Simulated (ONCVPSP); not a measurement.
# An ONCV potential for Os, from input to tests

Aim: build the potential from the settings below, then test how well it stands in for the atom: other configurations, scattering, ghost states and the plane-wave cutoff that it needs.

Program: ONCVPSP 4.0.1.1 (patched build). Reference atom: LDA (Perdew-Wang 92), scalar-relativistic, spherical and spin-unpolarised. All values are calculated.

### 1 Settings

The settings as typed:

| Item | Value |
| --- | --- |
| element | osmium (Os, Z = 76) |
| type | optimised norm-conserving Vanderbilt (ONCV) |
| frozen core | [Kr] 4d10 4f14 |
| valence charge | 16 |
| reference configuration | 5s2 5p6 5d6 6s2 |
| partial waves | 5s+6s: rc 1.45 bohr, ncon 5, nbas 9, qcut 6.6 1/bohr, 3 projectors, debl 0.6 Ha; 5p: rc 1.35 bohr, ncon 4, nbas 9, qcut 5.1 1/bohr, 3 projectors, debl 2.9 Ha; 5d: rc 2.10 bohr, ncon 4, nbas 8, qcut 6.3 1/bohr, 1 projector |
| local potential | polynomial inside 1.30 bohr (lpopt 2, dvloc0 0 Ha) |
| core correction | not asked for |

The outer shells as boxes (Hund's rule for the drawing; the calculation is spin-unpolarised):

```
[Kr] core
4d [↑↓][↑↓][↑↓][↑↓][↑↓]
4f [↑↓][↑↓][↑↓][↑↓][↑↓][↑↓][↑↓]
5s [↑↓]
5p [↑↓][↑↓][↑↓]
5d [↑↓][↑ ][↑ ][↑ ][↑ ]
6s [↑↓]
```

An earlier all-electron run gives the scale for the radii.

All-electron outer shells of the reference configuration (LDA (PZ), scalar-relativistic, ld1.x):

```json
{"shell": "5s", "level (eV)": "-91.84", "outermost node (bohr)": "0.51", "outermost maximum (bohr)": "0.91"}
{"shell": "4f", "level (eV)": "-52.30", "outermost node (bohr)": "–", "outermost maximum (bohr)": "0.40"}
{"shell": "5p", "level (eV)": "-51.05", "outermost node (bohr)": "0.55", "outermost maximum (bohr)": "1.03"}
{"shell": "5d", "level (eV)": "-6.46", "outermost node (bohr)": "0.60", "outermost maximum (bohr)": "1.36"}
{"shell": "6s", "level (eV)": "-6.39", "outermost node (bohr)": "1.20", "outermost maximum (bohr)": "2.48"}
{"shell": "6p", "level (eV)": "-1.40", "outermost node (bohr)": "1.43", "outermost maximum (bohr)": "3.51"}
```

### 2 The generation run

File Os.dat:

```
# ATOM AND REFERENCE CONFIGURATION
# atsym  z   nc   nv     iexc    psfile
  Os 76.00   10    4  -001012      upf
#
#   n    l    f
    1    0    2.00
    2    0    2.00
    2    1    6.00
    3    0    2.00
    3    1    6.00
    3    2   10.00
    4    0    2.00
    4    1    6.00
    4    2   10.00
    4    3   14.00
    5    0    2.00
    5    1    6.00
    5    2    6.00
    6    0    2.00
#
# PSEUDOPOTENTIAL AND OPTIMIZATION
# lmax
    2
#
#   l,   rc,      ep,       ncon, nbas, qcut
    0    1.45    0.00    5    9    6.60
    1    1.35    0.00    4    9    5.10
    2    2.10    0.00    4    8    6.30
#
# LOCAL POTENTIAL
# lloc, lpopt,  rc(5),   dvloc0
    4    2    1.30    0.00
#
# VANDERBILT-KLEINMAN-BYLANDER PROJECTORs
# l, nproj, debl
    0    3    0.60
    1    3    2.90
    2    1    0.70
#
# MODEL CORE CHARGE
# icmod, fcfact, rcfact
    0    0.00    0.00
#
# LOG DERIVATIVE ANALYSIS
# epsh1, epsh2, depsh
   -5.00    5.00    0.04
#
# OUTPUT GRID
# rlmax, drl
    6.00    0.01
#
# TEST CONFIGURATIONS
# ncnf
    4
# nvcnf
#   n    l    f
    4
    5    0    2.00
    5    1    6.00
    5    2    6.00
    6    0    1.00
#
    4
    5    0    2.00
    5    1    6.00
    5    2    6.00
    6    0    0.00
#
    4
    5    0    2.00
    5    1    6.00
    5    2    5.00
    6    0    0.00
#
    4
    5    0    2.00
    5    1    6.00
    5    2    6.00
    6    0    1.50
#
```

Launch:

```sh
$ oncvpsp.x < Os.dat > Os.out
```

The output, Os.out (without the consistency checks and plot data):

```text
ONCVPSP  (Optimized Norm-Conservinng Vanderbilt PSeudopotential)
scalar-relativistic version 4.0.1.1, modified

#   n    l    f        energy (Ha)
    1    0    2.00    -2.7128288E+03
    2    0    2.00    -4.7250989E+02
    2    1    6.00    -4.1157040E+02
    3    0    2.00    -1.0994365E+02
    3    1    6.00    -9.2054561E+01
    3    2   10.00    -7.2043577E+01
    4    0    2.00    -2.3176910E+01
    4    1    6.00    -1.7307624E+01
    4    2   10.00    -1.0022327E+01
    4    3   14.00    -1.9218142E+00
    5    0    2.00    -3.3749736E+00
    5    1    6.00    -1.8762239E+00
    5    2    6.00    -2.3746054E-01
    6    0    2.00    -2.3442202E-01

Reference configufation results
  iterations    27
  all-electron total energy (Ha)   -1.72440166D+04

Begin loop to  construct optimized pseudo wave functions
and semi-local pseudopoentials for all angular momenta

   Wellstate for l =  0  n =  7
     eigenvalue =   0.3656
     asymptotic potential =   0.8656
     half-point radius =  6.1843

Calculating optimized projector #   1

 for l=   0

    Fraction of norm inside rc  0.904809
    Optimizing pswf for qcut=   6.60 a_B^-1,  ecut=  21.80 Ha
    Residual kinetic energy error=  3.07D-03 Ha

    Energy error per electron        Cutoff
         Ha          eV             Ha
         0.01000     0.27211       18.61
         0.00100     0.02721       53.59
         0.00010     0.00272      104.61
         0.00001     0.00027      117.99

Calculating optimized projector #   2

 for l=   0

    Fraction of norm inside rc  0.047153
    Optimizing pswf for qcut=   6.60 a_B^-1,  ecut=  21.80 Ha
    Residual kinetic energy error=  8.91D-04 Ha

    Energy error per electron        Cutoff
         Ha          eV             Ha
         0.01000     0.27211       15.31
         0.00100     0.02721       21.72
         0.00010     0.00272       44.88
         0.00001     0.00027      106.76

Calculating optimized projector #   3

 for l=   0

    Fraction of norm inside rc  0.029753
    Optimizing pswf for qcut=   6.60 a_B^-1,  ecut=  21.80 Ha
    Residual kinetic energy error=  6.96D-04 Ha

    Energy error per electron        Cutoff
         Ha          eV             Ha
         0.01000     0.27211       14.38
         0.00100     0.02721       20.89
         0.00010     0.00272       38.81
         0.00001     0.00027       76.17

   Wellstate for l =  1  n =  7
     eigenvalue =   1.0238
     asymptotic potential =   1.5238
     half-point radius =  4.5019

   Wellstate for l =  1  n =  8
     eigenvalue =   3.9238
     asymptotic potential =   4.4238
     half-point radius =  3.3466

Calculating optimized projector #   1

 for l=   1

    Fraction of norm inside rc  0.712448
    Optimizing pswf for qcut=   5.11 a_B^-1,  ecut=  13.06 Ha
    Residual kinetic energy error=  5.97D-03 Ha

    Energy error per electron        Cutoff
         Ha          eV             Ha
         0.01000     0.27211        9.95
         0.00100     0.02721      100.22
         0.00010     0.00272      150.99
         0.00001     0.00027      197.04

Calculating optimized projector #   2

 for l=   1

    Fraction of norm inside rc  0.043223
    Optimizing pswf for qcut=   5.11 a_B^-1,  ecut=  13.06 Ha
    Residual kinetic energy error=  1.61D-03 Ha

    Energy error per electron        Cutoff
         Ha          eV             Ha
         0.01000     0.27211        8.51
         0.00100     0.02721       18.45
         0.00010     0.00272       57.92
         0.00001     0.00027      130.09

Calculating optimized projector #   3

 for l=   1

    Fraction of norm inside rc  0.044784
    Optimizing pswf for qcut=   5.11 a_B^-1,  ecut=  13.06 Ha
    Residual kinetic energy error=  5.55D-03 Ha

    Energy error per electron        Cutoff
         Ha          eV             Ha
         0.01000     0.27211       11.13
         0.00100     0.02721       25.85
         0.00010     0.00272       72.20
         0.00001     0.00027      166.81

Calculating optimized projector #   1

 for l=   2

    Fraction of norm inside rc  0.711890
    Optimizing pswf for qcut=   6.31 a_B^-1,  ecut=  19.89 Ha
    Residual kinetic energy error=  1.26D-05 Ha

    Energy error per electron        Cutoff
         Ha          eV             Ha
         0.01000     0.27211       11.95
         0.00100     0.02721       15.32
         0.00010     0.00272       17.74
         0.00001     0.00027       20.93

Construct Vanderbilt / Kleinmman-Bylander projectors

B matrix Hermiticity error, ll=   0
   1   2    4.9461E-04
   1   3   -4.6545E-04
   2   3    2.4482E-05

  Orthonormal projector coefficients -5.1491E+02  7.7328E+00 -9.4050E-01

B matrix Hermiticity error, ll=   1
   1   2   -3.9424E-04
   1   3    8.6287E-04
   2   3    1.5591E-04

  Orthonormal projector coefficients -1.6819E+01  9.5278E+00  2.5667E+00

Pseudoatom total energy  -91.515440

Diagnostic tests using Vanderbilt-Kleinman-Bylander pseudopotentials
  1 or more projectors used as specified by nproj input data

   l    rcore       rmatch      e in        delta e   norm test  slope test

   0   1.4527897   1.4968995  -3.3749736  -0.0000039   1.0002488   1.0002474
   0   1.4527897   1.4968995  -0.2344220   0.0000084   1.0000696   1.0000606
   0   1.4527897   1.4968995   0.3655780   0.0000472   1.0004908   1.0004908

   1   1.3521566   1.3932110  -1.8762239  -0.0000235   1.0001978   1.0002229
   1   1.3521566   1.3932110   1.0237761  -0.0000043   1.0005325   1.0005325
   1   1.3521566   1.3932110   3.9237761   0.0001415   1.0006331   1.0006331

   2   2.1051234   2.1690395  -0.2374605  -0.0000013   0.9999990   1.0000056

 Testing for bound ghosts
   n   l    E NL Schr. Eq   E Basis Diag.   E Cutoff

       0                     -420.614302    212.75  WARNING - GHOST(-)
   1   0       -3.374977       -3.374976    212.75
   2   0       -0.234414       -0.138688    212.75

   2   1       -1.876247       -1.876093    273.56

   3   2       -0.237462       -0.236624     58.30

 Testing for highly-localized positive-energy ghosts
       l    <radius>/rc     E Basis Diag.   E Cutoff

       0        0.363221       25.722874    212.75  WARNING - GHOST(+)

       0        0.992512       68.645690    212.75  WARNING - GHOST(+)

Test configuration 0

   n   l     f        eae           eps        diff
   1   0  2.0000-2712.82878198
   2   0  2.0000 -472.50988726
   2   1  6.0000 -411.57039579
   3   0  2.0000 -109.94364875
   3   1  6.0000  -92.05456126
   3   2 10.0000  -72.04357728
   4   0  2.0000  -23.17690974
   4   1  6.0000  -17.30762397
   4   2 10.0000  -10.02232734
   4   3 14.0000   -1.92181420
   5   0  2.0000   -3.37497359   -3.37497745   -3.86D-06
   5   1  6.0000   -1.87622392   -1.87624737   -2.35D-05
   5   2  6.0000   -0.23746054   -0.23746182   -1.27D-06
   6   0  2.0000   -0.23442202   -0.23441364    8.38D-06

    Total energies and differences
      AE_ref= -1.72440166D+04  AE_tst= -1.72440166D+04  dif=  0.00D+00
      PS_ref= -9.15154400D+01  PS_tst= -9.15154400D+01  dif=  4.26D-14
      PSP excitation error= -4.26D-14

Test configuration 1

   n   l     f        eae           eps        diff
   1   0  2.0000-2713.12850269
   2   0  2.0000 -472.80742472
   2   1  6.0000 -411.86800208
   3   0  2.0000 -110.24155957
   3   1  6.0000  -92.35247278
   3   2 10.0000  -72.34130624
   4   0  2.0000  -23.47499715
   4   1  6.0000  -17.60569428
   4   2 10.0000  -10.32031533
   4   3 14.0000   -2.21979924
   5   0  2.0000   -3.67327434   -3.67385256   -5.78D-04
   5   1  6.0000   -2.17515328   -2.17551523   -3.62D-04
   5   2  6.0000   -0.52925839   -0.52928158   -2.32D-05
   6   0  1.0000   -0.49491513   -0.49488436    3.08D-05

    Total energies and differences
      AE_ref= -1.72440166D+04  AE_tst= -1.72436544D+04  dif=  3.62D-01
      PS_ref= -9.15154400D+01  PS_tst= -9.11531434D+01  dif=  3.62D-01
      PSP excitation error= -1.06D-04

Test configuration 2

   n   l     f        eae           eps        diff
   1   0  2.0000-2713.46823949
   2   0  2.0000 -473.14418471
   2   1  6.0000 -412.20486468
   3   0  2.0000 -110.57849465
   3   1  6.0000  -92.68940984
   3   2 10.0000  -72.67804517
   4   0  2.0000  -23.81202933
   4   1  6.0000  -17.94269412
   4   2 10.0000  -10.65718904
   4   3 14.0000   -2.55653348
   5   0  2.0000   -4.00949116   -4.01096596   -1.47D-03
   5   1  6.0000   -2.51123760   -2.51214761   -9.10D-04
   5   2  6.0000   -0.85362412   -0.85368677   -6.26D-05

    Total energies and differences
      AE_ref= -1.72440166D+04  AE_tst= -1.72430195D+04  dif=  9.97D-01
      PS_ref= -9.15154400D+01  PS_tst= -9.05181051D+01  dif=  9.97D-01
      PSP excitation error= -2.68D-04

Test configuration 3

   n   l     f        eae           eps        diff
   1   0  2.0000-2713.97572430
   2   0  2.0000 -473.65345775
   2   1  6.0000 -412.71413070
   3   0  2.0000 -111.08503463
   3   1  6.0000  -93.19595587
   3   2 10.0000  -73.18511141
   4   0  2.0000  -24.31758603
   4   1  6.0000  -18.44822490
   4   2 10.0000  -11.16270542
   4   3 14.0000   -3.06097838
   5   0  2.0000   -4.50592723   -4.50786489   -1.94D-03
   5   1  6.0000   -2.99804571   -2.99934635   -1.30D-03
   5   2  5.0000   -1.29723281   -1.29720984    2.30D-05

    Total energies and differences
      AE_ref= -1.72440166D+04  AE_tst= -1.72419480D+04  dif=  2.07D+00
      PS_ref= -9.15154400D+01  PS_tst= -8.94463904D+01  dif=  2.07D+00
      PSP excitation error= -4.98D-04

Test configuration 4

   n   l     f        eae           eps        diff
   1   0  2.0000-2712.97305208
   2   0  2.0000 -472.65316126
   2   1  6.0000 -411.71370017
   3   0  2.0000 -110.08713081
   3   1  6.0000  -92.19804352
   3   2 10.0000  -72.18697052
   4   0  2.0000  -23.32048845
   4   1  6.0000  -17.45119591
   4   2 10.0000  -10.16586334
   4   3 14.0000   -2.06536432
   5   0  2.0000   -3.51877558   -3.51902894   -2.53D-04
   5   1  6.0000   -2.02042354   -2.02059209   -1.69D-04
   5   2  6.0000   -0.37867081   -0.37868155   -1.07D-05
   6   0  1.5000   -0.36114291   -0.36112364    1.93D-05

    Total energies and differences
      AE_ref= -1.72440166D+04  AE_tst= -1.72438681D+04  dif=  1.49D-01
      PS_ref= -9.15154400D+01  PS_tst= -9.13668815D+01  dif=  1.49D-01
      PSP excitation error= -4.66D-05
```

It took 7.2 s on 1 thread of Neoverse-N1, shared host.

Partial waves on a coarse radial grid (AE all-electron, PS pseudo):

```csv
r (bohr),5p AE,5p PS
0.105,0.2585,0.0247
0.210,0.0810,0.1004
0.315,-0.5073,0.2202
0.420,-0.4943,0.3644
0.525,-0.1017,0.5192
0.630,0.3527,0.6766
0.735,0.7150,0.8169
0.840,0.9460,0.9211
0.945,1.0584,0.9921
1.050,1.0810,1.0337
1.155,1.0432,1.0285
1.260,0.9690,0.9679
1.365,0.8762,0.8761
1.470,0.7769,0.7767
1.575,0.6787,0.6785
1.680,0.5862,0.5860
1.785,0.5018,0.5017
1.890,0.4266,0.4265
1.995,0.3606,0.3605
2.100,0.3034,0.3034
2.205,0.2544,0.2543
2.310,0.2126,0.2125
2.415,0.1772,0.1771
2.520,0.1474,0.1473
2.625,0.1223,0.1223
2.730,0.1014,0.1014
```

### 3 Transferability, from the output's test configurations

Excitation and ionisation energies from 5s2 5p6 5d6 6s2, with the error of the potential.

```tsv
valence configuration	charge	ΔE all-electron (eV)	error AE − PS (meV)
5s2 5p6 5d6 6s1	+1	9.856	-2.9
5s2 5p6 5d6 6s0	+2	27.132	-7.3
5s2 5p6 5d5 6s0	+3	56.288	-14
5s2 5p6 5d6 6s1.5	+0.5	4.041	-1.3
```

### 4 Logarithmic derivatives

Taken from the files of the generation run. The phase is arctan(r·R′/R) of the radial function R, unwrapped, with energies in Ha. A pole is an energy at which the radial function vanishes at the test radius. The pseudo phase is shifted by a multiple of π to meet the all-electron one at the reference energy. Levels narrower than the energy grid can be missing from the poles. The last column is the largest difference on the grid between −0.5 and +0.5 Ha.

| channel | radius (bohr) | reference (Ha) | poles AE | poles PS | window around the reference with phases within 0.05 rad (Ha) | largest difference near zero (rad) |
| --- | --- | --- | --- | --- | --- | --- |
| s | 1.47 | -0.23 | -2.42 | -2.42 | the whole range | 0.000 |
| p | 1.37 | -1.88 | 0.47 | 0.47 | the whole range | 0.000 |
| d | 2.13 | -0.24 | 0.37 | 0.37 | the whole range | 0.000 |

Phases (rad) along the scan:

```csv
E (Ha),d AE,d PS,s AE,s PS
-4.96,1.391,1.391,0.792,0.792
-4.48,1.379,1.379,0.236,0.236
-4.00,1.364,1.364,-0.726,-0.726
-3.52,1.346,1.346,-1.231,-1.231
-3.04,1.322,1.322,-1.438,-1.438
-2.56,1.288,1.288,-1.548,-1.548
-2.08,1.236,1.236,-1.621,-1.621
-1.60,1.145,1.145,-1.677,-1.677
-1.12,0.926,0.926,-1.727,-1.727
-0.64,-0.004,-0.004,-1.777,-1.777
-0.16,-1.246,-1.246,-1.831,-1.831
0.32,-1.552,-1.552,-1.896,-1.896
0.80,-1.705,-1.705,-1.981,-1.981
1.28,-1.857,-1.857,-2.102,-2.102
1.76,-2.133,-2.134,-2.292,-2.292
2.24,-2.978,-2.987,-2.615,-2.615
2.72,-4.039,-4.046,-3.119,-3.119
3.20,-4.378,-4.383,-3.649,-3.649
3.68,-4.515,-4.518,-4.003,-4.003
4.16,-4.590,-4.593,-4.210,-4.209
4.64,-4.639,-4.643,-4.336,-4.336
```

### 5 Plane-wave cutoff and ghosts

Read off the output, the cutoffs (Ha) at which the residual kinetic energy of the hardest occupied pseudo-wave falls to 1 and 0.1 mHa per electron: 100 Ha and 151 Ha.

The program's own ghost test: GHOST(-) flagged for s at -11445.5 eV; GHOST(+) flagged for s at 700.0 eV, s at 1867.9 eV.

Cutoff (Ha) at which the first wave of each channel reaches a given error (Ha per electron):

```csv
error,s,p,d
1.0e-02,18.6,9.9,12.0
3.2e-03,22.3,33.0,13.6
1.0e-03,53.6,100.2,15.3
3.2e-04,93.6,139.8,16.5
1.0e-04,104.6,151.0,17.7
3.2e-05,112.1,161.3,19.2
1.0e-05,118.0,197.0,20.9
```

### 6 Summary of results

| quantity | value |
| --- | --- |
| cutoffs for 1 and 0.1 mHa per electron, occupied waves | 100 Ha and 151 Ha |
| bound ghosts | s at -11445.50 eV |
| GHOST(+) flags | s at 700 eV, s at 1868 eV |
| largest test error (AE − PS) | -14 meV, for 5s2 5p6 5d5 6s0 |
| largest phase difference near zero energy, channels read | 0.000 rad |

What this shows: A bound ghost (s) makes it unfit for use: electrons can fall into a state that the atom doesn't have. The worst unpolarised test, 5s2 5p6 5d5 6s0, is off by 14 meV on 56.3 eV; by total energies transferability rates as good. Atomic tests can pass in spite of a ghost, since they solve only for the levels asked. The potential is very hard: the looser tolerance needs 100 Ha. At the looser tolerance the 5p wave is the slowest; 5s needs 54 Ha. Near zero energy the phases of the channels with partial waves agree within 0.001 rad. The program also flags highly localised states, GHOST(+) (s). These are tests on the free atom; a crystal test is still owed.
